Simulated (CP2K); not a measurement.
# C3H7FOSi (SMILES O[Si@@H]1CC[C@@H]1F): AM1

What is the vertical ionisation energy of C3H7FOSi at AM1? 

Program for the calculation: CP2K 2026.2.

2 further runs of the same task are left out: 1 that didn't finish, 1 set aside as unsound or not needed.

### 1 Starting point

C3H7FOSi has 13 atoms, charge 0, and is taken as a singlet. As SMILES, `O[Si@@H]1CC[C@@H]1F`. The coordinates come from a GFN2-xTB relaxation. This is one conformer, not always the lowest.

Bond lengths: O1–Si2 1.620 Å, Si2–C3 1.915 Å, C3–C4 1.546 Å, Si2–C5 1.934 Å, C4–C5 1.539 Å, C5–F6 1.395 Å, O1–H7 0.956 Å, Si2–H8 1.450 Å, C3–H9 1.087 Å, C3–H10 1.089 Å, C4–H11 1.089 Å, C4–H12 1.088 Å, C5–H13 1.091 Å. Some angles: O1–Si2–C3 119.4°, O1–Si2–C5 115.0°, C3–Si2–C5 75.9°, Si2–C3–C4 92.1°, C3–C4–C5 100.3°, Si2–C5–C4 91.6°, Si2–C5–F6 113.2°, C4–C5–F6 111.4°, O1–Si2–H8 104.3°, C3–Si2–H8 121.3°.

### 2 Energy and gradient at AM1

qs.inp

```
&GLOBAL
   PROJECT_NAME qs
   RUN_TYPE ENERGY_FORCE
   PRINT_LEVEL MEDIUM
&END GLOBAL

&FORCE_EVAL
   METHOD QUICKSTEP
   &DFT
      CHARGE 0
      MULTIPLICITY 1
      &QS
         METHOD AM1
         EPS_DEFAULT 1.0E-10
         &SE
            &COULOMB
               CUTOFF [angstrom] 50
               RC_RANGE [angstrom] 0
            &END COULOMB
            &EXCHANGE
               CUTOFF [angstrom] 50
               RC_RANGE [angstrom] 0
            &END EXCHANGE
         &END SE
      &END QS
      &POISSON
         PERIODIC NONE
         POISSON_SOLVER ANALYTIC
      &END POISSON
      &SCF
         SCF_GUESS ATOMIC
         EPS_SCF 1.0E-07
         MAX_SCF 150
         ADDED_MOS 8
         &DIAGONALIZATION
            ALGORITHM STANDARD
         &END DIAGONALIZATION
         &MIXING
            METHOD DIRECT_P_MIXING
            ALPHA 0.4
         &END MIXING
      &END SCF
      &PRINT
         &MOMENTS
            PERIODIC F
            REFERENCE COM
            MAX_MOMENT 1
         &END MOMENTS
         &MO ON
            ENERGIES T
            OCCUPATION_NUMBERS T
            NDIGITS 6
            &EACH
               QS_SCF 0
            &END EACH
            ADD_LAST NUMERIC
         &END MO
         &HIRSHFELD OFF
         &END HIRSHFELD
      &END PRINT
   &END DFT
   &SUBSYS
      &CELL
         ABC [angstrom] 15.6 15.2 15.7
         PERIODIC NONE
      &END CELL
      &COORD
         O     -1.030940     1.000600     1.960150
         Si    -0.433550    -0.259950     1.136600
         C      1.259090    -0.089470     0.256270
         C      0.601940    -0.147220    -1.141990
         C     -0.877910    -0.290510    -0.745920
         F     -1.623290     0.816340    -1.152490
         H     -1.251580     1.819430     1.519130
         H     -0.736320    -1.407690     1.969410
         H      1.966350    -0.900170     0.413750
         H      1.800370     0.839070     0.429380
         H      0.757890     0.763090    -1.718660
         H      0.947620    -0.992440    -1.733780
         H     -1.379660    -1.151070    -1.191860
      &END COORD
      &TOPOLOGY
         &CENTER_COORDINATES
         &END CENTER_COORDINATES
      &END TOPOLOGY
   &END SUBSYS
   &PRINT
      &FORCES ON
      &END FORCES
   &END PRINT
&END FORCE_EVAL
```

The run is started by

```console
OMP_NUM_THREADS=1 cp2k.psmp -i qs.inp -o qs.out
```

Log:

```text
CP2K| version string:                                       CP2K version 2026.2
[...]
 GLOBAL| Method name                                                        CP2K
[...]
 GLOBAL| Run type                                                   ENERGY_FORCE
[...]
                             - Atoms:                                         13
[...]
                             - Spherical basis functions:                     31
[...]
 Number of electrons:                                                         36
[...]
     1 P_Mix/Diag. 0.40E+00    0.0     0.72886793       -41.7239565667 -4.17E+01
[...]
    21 DIIS/Diag.  0.43E-07    0.0     0.00000008       -50.3791334623  8.53E-14
  *** SCF run converged in    21 steps ***
  Core-core repulsion energy [eV]:                           3113.54743999346510
  Core Hamiltonian energy [eV]:                             -2228.73326710493029
  Two-electron integral energy [eV]:                        -4511.40022378217054
  Electronic energy [eV]:                                   -4484.43337899601556
  Total energy [eV]:                                        -1370.88593900255091
  Atomic reference energy [eV]:                              1365.76328944957800
  Heat of formation [kcal/mol]:                              -118.13111440189103
[...]
 SE_DIPOLE| Moment [Debye]         -0.92583861       0.68180264      -0.25686458
 SE_DIPOLE| Derivative [a.u.]       0.00000000       0.00000000       0.00000000
 ENERGY| Total FORCE_EVAL ( QS ) energy [hartree]            -50.379133462271639
 FORCES| Atomic forces [hartree/bohr]
 FORCES|   Atom     x               y               z               |f|
 FORCES|      1 -3.74123566E-02  8.00302705E-02  4.73998197E-02   1.00256030E-01
 FORCES|      2  4.34993487E-02 -7.10677266E-02 -6.09512869E-02   1.03236982E-01
 FORCES|      3 -2.50008998E-02 -4.87728199E-03 -6.34937295E-03   2.62516172E-02
 FORCES|      4 -1.67401998E-03 -1.94107726E-03  3.30569193E-02   3.31561463E-02
 FORCES|      5 -1.21473088E-02  2.37488674E-02  1.01693826E-03   2.66945683E-02
 FORCES|      6  4.29035299E-03 -5.34269347E-03  5.99071582E-03   9.10165800E-03
 FORCES|      7  2.11956861E-03 -2.37325123E-03  1.84654381E-03   3.67894231E-03
 FORCES|      8  3.28423252E-03 -2.41532545E-03 -2.41213216E-03   4.73691480E-03
 FORCES|      9  9.04413227E-03 -1.30119060E-02  1.38442781E-03   1.59066862E-02
 FORCES|     10  4.77184416E-03  1.37790730E-02  1.41712633E-03   1.46506518E-02
 FORCES|     11  4.83948089E-03  1.64470530E-02 -9.26838881E-03   1.94892062E-02
 FORCES|     12  6.21242260E-03 -1.51471772E-02 -8.75703589E-03   1.85665519E-02
 FORCES|     13 -1.82679756E-03 -1.78288247E-02 -4.37427439E-03   1.84482643E-02
[...]
```

Wall time 1.4 s (1 thread of Intel Xeon Platinum 8259CL at 2.50GHz (Skylake/Cascade Lake), shared host); peak memory 0.19 GiB.

### 3 The doublet cation, same level

job.inp

```
&GLOBAL
    PROJECT_NAME job
    RUN_TYPE ENERGY_FORCE
    PRINT_LEVEL MEDIUM
&END GLOBAL

&FORCE_EVAL
    METHOD Quickstep
    &DFT
        CHARGE 1
        MULTIPLICITY 2
        UNRESTRICTED_KOHN_SHAM T
        &QS
            METHOD AM1
            EPS_DEFAULT 1.0E-10
            &SE
                &COULOMB
                    CUTOFF [angstrom] 50
                    RC_RANGE [angstrom] 0
                &END COULOMB
                &EXCHANGE
                    CUTOFF [angstrom] 50
                    RC_RANGE [angstrom] 0
                &END EXCHANGE
            &END SE
        &END QS
        &POISSON
            PERIODIC NONE
            POISSON_SOLVER ANALYTIC
        &END POISSON
        &SCF
            SCF_GUESS ATOMIC
            EPS_SCF 1.0E-07
            MAX_SCF 50
            &OT
                MINIMIZER DIIS
                PRECONDITIONER FULL_ALL
            &END OT
            &OUTER_SCF
                EPS_SCF 1.0E-07
                MAX_SCF 10
            &END OUTER_SCF
        &END SCF
        &PRINT
            &MOMENTS
                PERIODIC F
                REFERENCE COM
                MAX_MOMENT 1
            &END MOMENTS
            &MO_CUBES
                NLUMO 3
                NHOMO -1
                WRITE_CUBE F
            &END MO_CUBES
            &HIRSHFELD OFF
            &END HIRSHFELD
        &END PRINT
    &END DFT
    &SUBSYS
        &CELL
            ABC 15.6 15.2 15.7
            PERIODIC NONE
        &END CELL
        &COORD
            O     -1.030940     1.000600     1.960150
            Si    -0.433550    -0.259950     1.136600
            C      1.259090    -0.089470     0.256270
            C      0.601940    -0.147220    -1.141990
            C     -0.877910    -0.290510    -0.745920
            F     -1.623290     0.816340    -1.152490
            H     -1.251580     1.819430     1.519130
            H     -0.736320    -1.407690     1.969410
            H      1.966350    -0.900170     0.413750
            H      1.800370     0.839070     0.429380
            H      0.757890     0.763090    -1.718660
            H      0.947620    -0.992440    -1.733780
            H     -1.379660    -1.151070    -1.191860
        &END COORD
        &TOPOLOGY
            &CENTER_COORDINATES
            &END CENTER_COORDINATES
        &END TOPOLOGY
    &END SUBSYS
    &PRINT
        &FORCES ON
        &END FORCES
    &END PRINT
&END FORCE_EVAL
```

The run is started by

```console
OMP_NUM_THREADS=1 cp2k.psmp -i job.inp -o job.out
```

Log, cut to the lines that bear on the results:

```text
CP2K| version string:                                       CP2K version 2026.2
[...]
 GLOBAL| Method name                                                        CP2K
[...]
 GLOBAL| Run type                                                   ENERGY_FORCE
[...]
                             - Atoms:                                         13
[...]
                             - Spherical basis functions:                     31
[...]
 Number of electrons:                                                         18
[...]
     1 OT DIIS     0.15E+00    0.1     0.17961694       -41.6749825348 -4.17E+01
[...]
    34 OT DIIS     0.15E+00    0.0     0.00000009       -50.0257870957 -3.43E-08
  *** SCF run converged in    34 steps ***
  Core-core repulsion energy [eV]:                           3113.54743999346510
  Core Hamiltonian energy [eV]:                             -2191.01590669509142
  Two-electron integral energy [eV]:                        -4567.60485737253748
  Electronic energy [eV]:                                   -4474.81833538135925
  Total energy [eV]:                                        -1361.27089538789505
  Atomic reference energy [eV]:                              1365.76328944957800
  Heat of formation [kcal/mol]:                               103.59707634715539
[...]
 SE_DIPOLE| Moment [Debye]         -0.22072629       1.65507203       1.15600553
 SE_DIPOLE| Derivative [a.u.]       0.00000000       0.00000000       0.00000000
 *** WARNING in qs_scf_post_se.F:140 :: Printing of MO cube files not ***
 *** implemented for Semi-Empirical method.                           ***
 ENERGY| Total FORCE_EVAL ( QS ) energy [hartree]            -50.025787118987182
[...]
```

Run time: 5.7 s. Hardware: 1 thread of Intel Xeon Platinum 8259CL at 2.50GHz (Skylake/Cascade Lake), shared host; peak memory 0.19 GiB.

### 4 Outcome

Level: AM1.

```
                                                   quantity            value
                             singlet C3H7FOSi: total energy     -50.37913 Eh
                            singlet C3H7FOSi: dipole moment           1.18 D
                              singlet C3H7FOSi: HOMO energy        -10.14 eV
                              singlet C3H7FOSi: LUMO energy          0.73 eV
                            singlet C3H7FOSi: HOMO–LUMO gap         10.88 eV
singlet C3H7FOSi: heat of formation at this unrelaxed shape  -118.1 kcal/mol
                 singlet C3H7FOSi: largest force on an atom       5.309 eV/Å
                               doublet cation: total energy     -50.02579 Eh
  doublet cation: heat of formation at this unrelaxed shape   103.6 kcal/mol
                   doublet cation: largest force on an atom       6.409 eV/Å
         vertical ionisation energy (to the doublet cation)         9.615 eV
```

What this shows: Removing an electron at fixed nuclei costs 9.62 eV (928 kJ/mol). The largest force (singlet C3H7FOSi) is 5.31 eV/Å: the shape isn't a stationary point for this species at this level.
